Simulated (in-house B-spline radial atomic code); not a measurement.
**Bk⁶⁸⁺: RPA and G0W0 on different mean-field starts**

Aim: see how far the highest quasi-particle level and the RPA correlation energy of Bk⁶⁸⁺ depend on the orbitals that they are built on.

The numbers are computed with an in-house B-spline radial atomic code, version 1 (RPA, second order, AC-SOSEX and G0W0 (contour deformation) on a scalar-relativistic mean field, all electrons; no spin-orbit coupling, Breit or QED terms, no two-electron picture change), except any that are marked as measured or tabulated.

## Step 1: The atom as given

| Quantity | Value |
| --- | --- |
| element | berkelium (Z = 97) |
| charge | +68 |
| electrons | 29 |
| configuration | [Ar] 3d10 4s1 |
| next ion, run as well | [Ar] 3d10 |
| Hamiltonian | scalar-relativistic (spin-free one-electron X2C), finite nucleus |
| starts | Hartree-Fock, PBE, LDA (VWN5), exchange-only LDA, ωB97X |

The outer shells:

Bk68+
```
[Ar] core
3d [↑↓][↑↓][↑↓][↑↓][↑↓]
4s [↑ ]
```

## Step 2: The run with the Hartree-Fock start

Input settings:

```ini
Z = 97
electrons = 29.0
configuration = [Ar] 3d10 4s1
hamiltonian = x2c
method = hf
lmax = 9
rms_radius = 5.815319278795736
spin_polarised = True
box_radius = 1.67
intervals = 59
```

On the command line:

```bash
$ python run_gw.py task.json out
```

task.json lists these runs, among others, and the program works through them in turn.

The program writes no log. Results of the run, from its result record (rounded, main fields):

```text
{
  "status": "converged",
  "energies [hartree]": {
    "mean_field": -27817.26482,
    "exx_total": -27817.26482,
    "exchange": -356.1088083,
    "rpa": -2.6263889,
    "rpa_summed": -2.5904431,
    "direct_second_order": -2.6967602,
    "second_order_exchange": 0.81083457,
    "sosex": 0.79916801
  },
  "rpa_by_multipole [hartree]": [-0.65694, -0.969105, -0.406978, -0.263573, -0.135643, -0.0802489, -0.040316, -0.0226724, -0.0101675, -0.00381331, -0.000856816, -0.000130219],
  "polarisability [bohr^3: independent particles, RPA]": [0.00293453, 0.0026478],
  "gap [hartree]": 19.95688,
  "levels [hartree]": [
    {"name": "4s up", "occ": 1, "e": -197.3937, "sx": -5.509476, "vxc": -5.509476, "sc": -0.1143712, "z": 0.9985521, "qp": -197.5089, "tail": -0.000853854},
    {"name": "3d down", "occ": 1, "e": -312.0751, "sx": -13.33054, "vxc": -13.33054, "sc": 0.09410837, "z": 0.9982636, "qp": -311.9843, "tail": -0.003332668},
    {"name": "3d up", "occ": 1, "e": -312.1598, "sx": -13.4138, "vxc": -13.4138, "sc": 0.09847617, "z": 0.9976894, "qp": -312.0646, "tail": -0.003330327},
    {"name": "3p down", "occ": 1, "e": -350.9742, "sx": -14.68163, "vxc": -14.68163, "sc": 0.1884071, "z": 0.9959017, "qp": -350.7886, "tail": -0.002783406},
    {"name": "4s down", "occ": 0, "e": -193.984, "sx": -2.082365, "vxc": -2.082365, "sc": -0.1415181, "z": 0.9984149, "qp": -194.1264, "tail": -0.0008487382}
  ],
  "ion_energies [hartree]": {
    "mean_field": -27619.88205,
    "exx_total": -27619.88205,
    "exchange": -352.5256513,
    "rpa": -2.5234528,
    "rpa_summed": -2.4882715,
    "direct_second_order": -2.5869552,
    "second_order_exchange": 0.773957,
    "sosex": 0.76390213
  }
}
```

It took 5.2 s on 1 thread, shared host.

In the record, exx_total is the Hartree-Fock functional on the start's orbitals, rpa_summed the RPA energy up to lmax and rpa the same with the tail beyond it, gap the smallest same-spin excitation energy of the start. For a level, e is the start's value, sx and sc the exchange and correlation self-energies, vxc the start's own term, z the quasi-particle weight, and qp = e + sx − vxc + sc + tail. Deeper levels of weight under 0.85 meet poles of the self-energy and are not shown.

G0W0 moves 4s↑ down by 3.14 eV, to -5374.49 eV.

The largest part of the RPA energy comes from multipole 1 (37 % of the sum).

## Step 3: The run with the PBE start

The settings differ from step 2 so:

```diff
@@ -4,3 +4,3 @@
 hamiltonian = x2c
-method = hf
+method = pbe,pbe
 lmax = 9
```

Result record:

```text
{
  "status": "converged",
  "energies [hartree]": {
    "mean_field": -27822.16686,
    "exx_total": -27817.23034,
    "exchange": -356.0695954,
    "rpa": -2.6794329,
    "rpa_summed": -2.6433431,
    "direct_second_order": -2.7543599,
    "second_order_exchange": 0.82783206,
    "sosex": 0.8152453
  },
  "rpa_by_multipole [hartree]": [-0.673546, -0.990954, -0.414161, -0.26772, -0.137382, -0.081132, -0.0406187, -0.0227975, -0.0102128, -0.00382876, -0.000859656, -0.000130624],
  "polarisability [bohr^3: independent particles, RPA]": [0.00329878, 0.00294367],
  "gap [hartree]": 17.32348,
  "levels [hartree]": [
    {"name": "4s up", "occ": 1, "e": -196.3345, "sx": -5.557017, "vxc": -4.492143, "sc": -0.1208444, "z": 0.998289, "qp": -197.521, "tail": -0.0008646716},
    {"name": "3d down", "occ": 1, "e": -308.3658, "sx": -13.3321, "vxc": -9.612083, "sc": 0.1066406, "z": 0.9980273, "qp": -311.9825, "tail": -0.003344655},
    {"name": "3d up", "occ": 1, "e": -308.4455, "sx": -13.41405, "vxc": -9.689327, "sc": 0.1071162, "z": 0.9973339, "qp": -312.0665, "tail": -0.003343063},
    {"name": "3p down", "occ": 1, "e": -346.076, "sx": -14.66602, "vxc": -9.763943, "sc": 0.2225437, "z": 0.9895485, "qp": -350.7583, "tail": -0.002774953},
    {"name": "4s down", "occ": 0, "e": -195.9754, "sx": -2.138742, "vxc": -4.13723, "sc": -0.1520888, "z": 0.9980632, "qp": -194.1299, "tail": -0.0008666276}
  ],
  "ion_energies [hartree]": {
    "mean_field": -27624.30549,
    "exx_total": -27619.84864,
    "exchange": -352.4793111,
    "rpa": -2.5704002,
    "rpa_summed": -2.535084,
    "direct_second_order": -2.6375384,
    "second_order_exchange": 0.78698248,
    "sosex": 0.77638535
  }
}
```

Wall time 5.1 s (1 thread, shared host).

G0W0 moves 4s↑ down by 32.3 eV, to -5374.82 eV.

## Step 4: The run with the LDA (VWN5) start

The settings differ from step 3 so:

```diff
@@ -4,3 +4,3 @@
 hamiltonian = x2c
-method = pbe,pbe
+method = lda,vwn
 lmax = 9
```

Result record:

```text
{
  "status": "converged",
  "energies [hartree]": {
    "mean_field": -27803.01737,
    "exx_total": -27817.22801,
    "exchange": -355.8902826,
    "rpa": -2.6797659,
    "rpa_summed": -2.6436841,
    "direct_second_order": -2.7547927,
    "second_order_exchange": 0.82781157,
    "sosex": 0.81520631
  },
  "rpa_by_multipole [hartree]": [-0.673844, -0.99104, -0.414185, -0.267705, -0.137366, -0.0811123, -0.0406093, -0.0227925, -0.0102109, -0.00382818, -0.000859394, -0.000130573],
  "polarisability [bohr^3: independent particles, RPA]": [0.00330437, 0.00294794],
  "gap [hartree]": 17.27905,
  "levels [hartree]": [
    {"name": "4s up", "occ": 1, "e": -196.3171, "sx": -5.561123, "vxc": -4.472492, "sc": -0.120934, "z": 0.9982835, "qp": -197.5276, "tail": -0.0008655454},
    {"name": "3d down", "occ": 1, "e": -308.3243, "sx": -13.3315, "vxc": -9.554164, "sc": 0.106933, "z": 0.998023, "qp": -311.9981, "tail": -0.003343699},
    {"name": "3d up", "occ": 1, "e": -308.4026, "sx": -13.41273, "vxc": -9.629648, "sc": 0.1073177, "z": 0.9972877, "qp": -312.0817, "tail": -0.003342039},
    {"name": "3p down", "occ": 1, "e": -345.9609, "sx": -14.66029, "vxc": -9.62838, "sc": 0.2236654, "z": 0.9874299, "qp": -350.7719, "tail": -0.002767696},
    {"name": "4s down", "occ": 0, "e": -195.8081, "sx": -2.144509, "vxc": -3.971015, "sc": -0.1520711, "z": 0.9980695, "qp": -194.1346, "tail": -0.0008682153}
  ],
  "ion_energies [hartree]": {
    "mean_field": -27605.24037,
    "exx_total": -27619.84697,
    "exchange": -352.3036401,
    "rpa": -2.5705817,
    "rpa_summed": -2.5352726,
    "direct_second_order": -2.6377937,
    "second_order_exchange": 0.78685545,
    "sosex": 0.7762503
  }
}
```

It took 5.1 s on 1 thread, shared host.

The 4s↑ level moves from -5342.06 to -5375.00 eV (weight 1.00).

## Step 5: The run with the exchange-only LDA start

The settings differ from step 4 so:

```diff
@@ -4,3 +4,3 @@
 hamiltonian = x2c
-method = lda,vwn
+method = lda,
 lmax = 9
```

Result record:

```text
{
  "status": "converged",
  "energies [hartree]": {
    "mean_field": -27798.97106,
    "exx_total": -27817.22776,
    "exchange": -355.8806685,
    "rpa": -2.6797349,
    "rpa_summed": -2.6436543,
    "direct_second_order": -2.7547635,
    "second_order_exchange": 0.82780556,
    "sosex": 0.81520001
  },
  "rpa_by_multipole [hartree]": [-0.673864, -0.991016, -0.414177, -0.267698, -0.137362, -0.0811096, -0.040608, -0.0227917, -0.0102105, -0.00382804, -0.000859372, -0.00013057],
  "polarisability [bohr^3: independent particles, RPA]": [0.00330624, 0.00294961],
  "gap [hartree]": 17.27494,
  "levels [hartree]": [
    {"name": "4s up", "occ": 1, "e": -196.2316, "sx": -5.559659, "vxc": -4.384513, "sc": -0.1207592, "z": 0.998289, "qp": -197.5284, "tail": -0.0008652466},
    {"name": "3d down", "occ": 1, "e": -308.1841, "sx": -13.33115, "vxc": -9.410148, "sc": 0.107237, "z": 0.9980187, "qp": -312.0012, "tail": -0.003343509},
    {"name": "3d up", "occ": 1, "e": -308.2661, "sx": -13.41177, "vxc": -9.489042, "sc": 0.1076436, "z": 0.9973147, "qp": -312.0845, "tail": -0.00334188},
    {"name": "3p down", "occ": 1, "e": -345.8217, "sx": -14.66, "vxc": -9.485789, "sc": 0.2256696, "z": 0.9833736, "qp": -350.773, "tail": -0.002756207},
    {"name": "4s down", "occ": 0, "e": -195.6526, "sx": -2.145482, "vxc": -3.815975, "sc": -0.1518204, "z": 0.9980823, "qp": -194.1348, "tail": -0.000868572}
  ],
  "ion_energies [hartree]": {
    "mean_field": -27601.28345,
    "exx_total": -27619.84648,
    "exchange": -352.2938583,
    "rpa": -2.570588,
    "rpa_summed": -2.5352802,
    "direct_second_order": -2.637806,
    "second_order_exchange": 0.78685923,
    "sosex": 0.77625304
  }
}
```

Wall time 5.1 s (1 thread, shared host).

G0W0 moves 4s↑ down by 35.3 eV, to -5375.02 eV.

## Step 6: The run with the ωB97X start

The settings differ from step 5 so:

```diff
@@ -4,3 +4,3 @@
 hamiltonian = x2c
-method = lda,
+method = wb97x
 lmax = 9
```

Result record:

```text
{
  "status": "converged",
  "energies [hartree]": {
    "mean_field": -27824.40694,
    "exx_total": -27817.23067,
    "exchange": -356.1088261,
    "rpa": -2.6690251,
    "rpa_summed": -2.6329527,
    "direct_second_order": -2.7429701,
    "second_order_exchange": 0.82430155,
    "sosex": 0.8119345
  },
  "rpa_by_multipole [hartree]": [-0.670153, -0.986559, -0.412813, -0.266979, -0.137084, -0.0809863, -0.0405731, -0.0227803, -0.010207, -0.00382699, -0.000859312, -0.000130581],
  "polarisability [bohr^3: independent particles, RPA]": [0.00317276, 0.00283984],
  "gap [hartree]": 18.07448,
  "levels [hartree]": [
    {"name": "4s up", "occ": 1, "e": -196.6254, "sx": -5.562646, "vxc": -4.793909, "sc": -0.1194017, "z": 0.9983639, "qp": -197.5144, "tail": -0.0008651193},
    {"name": "3d down", "occ": 1, "e": -309.1335, "sx": -13.33548, "vxc": -10.39571, "sc": 0.1035278, "z": 0.9980883, "qp": -311.9731, "tail": -0.003343768},
    {"name": "3d up", "occ": 1, "e": -309.1978, "sx": -13.414, "vxc": -10.45553, "sc": 0.09960659, "z": 0.9922539, "qp": -312.06, "tail": -0.003322845},
    {"name": "3p down", "occ": 1, "e": -347.0401, "sx": -14.6728, "vxc": -10.74519, "sc": 0.2121144, "z": 0.9955274, "qp": -350.7584, "tail": -0.002790003},
    {"name": "4s down", "occ": 0, "e": -194.881, "sx": -2.131472, "vxc": -3.044353, "sc": -0.1485033, "z": 0.9982109, "qp": -194.1175, "tail": -0.0008635874}
  ],
  "ion_energies [hartree]": {
    "mean_field": -27627.03567,
    "exx_total": -27619.85041,
    "exchange": -352.5356062,
    "rpa": -2.5610702,
    "rpa_summed": -2.5257625,
    "direct_second_order": -2.627396,
    "second_order_exchange": 0.78444323,
    "sosex": 0.77396737
  }
}
```

It took 5.8 s on 1 thread, shared host.

Highest level 4s↑: -5350.45 eV in the start, -5374.64 eV after G0W0, weight 1.00.

## Step 7: Comparison

```csv
start,level,mean field (eV),G0W0 (eV),weight,RPA (hartree),RPA+SOSEX (hartree),"α, direct RPA (bohr³)",time,miss (eV)
Hartree-Fock,4s↑,-5371.36,-5374.49,0.999,-2.62639,-1.82722,0.002648,5.2 s,+14.5
PBE,4s↑,-5342.53,-5374.82,0.998,-2.67943,-1.86419,0.002944,5.1 s,+14.8
LDA (VWN5),4s↑,-5342.06,-5375.00,0.998,-2.67977,-1.86456,0.002948,5.1 s,+15.0
exchange-only LDA,4s↑,-5339.73,-5375.02,0.998,-2.67973,-1.86453,0.002950,5.1 s,+15.0
ωB97X,4s↑,-5350.45,-5374.64,0.998,-2.66903,-1.85709,0.002840,5.8 s,+14.6
```

The miss is the G0W0 removal energy (the level with its sign changed) less the tabulated theoretical ionisation energy, 5360.0 ± 50 eV. Times are single runs on a shared host.

Removal energy from total energies of the two species (eV):

```csv
start,mean field,HF functional,RPA,RPA+SOSEX,second order
Hartree-Fock,5371.1,5371.1,5373.9,5372.9,5373.0
PBE,5384.1,5371.0,5374.0,5372.9,5373.1
LDA (VWN5),5381.8,5371.0,5374.0,5372.9,5373.1
exchange-only LDA,5379.4,5371.0,5374.0,5372.9,5373.1
ωB97X,5370.7,5371.0,5373.9,5372.9,5373.1
```

## Step 8: Summary of results

```
                                          quantity                                                               value
   highest level, mean field (range over the runs)                                             -5371.36 to -5339.73 eV
         highest level, G0W0 (range over the runs)                                             -5375.02 to -5374.49 eV
                            RPA correlation energy                                            -2.680 to -2.626 hartree
                                         RPA+SOSEX                                          -1.8646 to -1.8272 hartree
tabulated theoretical ionisation energy (4s shell)  5360.0 ± 50 eV (NIST Atomic Spectra Database, ionization energies)
               G0W0 removal energy less that value                                                   +14.5 to +15.0 eV
```

**Reading.** The starts spread the highest level over 31.6 eV; after G0W0 0.53 eV remain, 1.7 % of that. On the semilocal starts the correction is downwards, 32 to 35 eV, since their self-interaction lifts occupied levels. The RPA energy is largest in size on LDA (VWN5) and smallest on Hartree-Fock, 2.0 % apart; over the runs it loosely follows the gap of the start, as smaller excitation energies give more correlation. All G0W0 removal energies agree with the tabulated theoretical ionisation energy, 5360.0 ± 50 eV, within its uncertainty. Read as a removal energy, the bare PBE level is off by -17.5 eV (-0.33 %) and the nearest bare level, ωB97X's, by -9.55 eV. As differences of total energies the mean miss over the starts is 17 eV for mean field, 14 eV for RPA, 13 eV for RPA+SOSEX. The reference's uncertainty exceeds the spread between them.
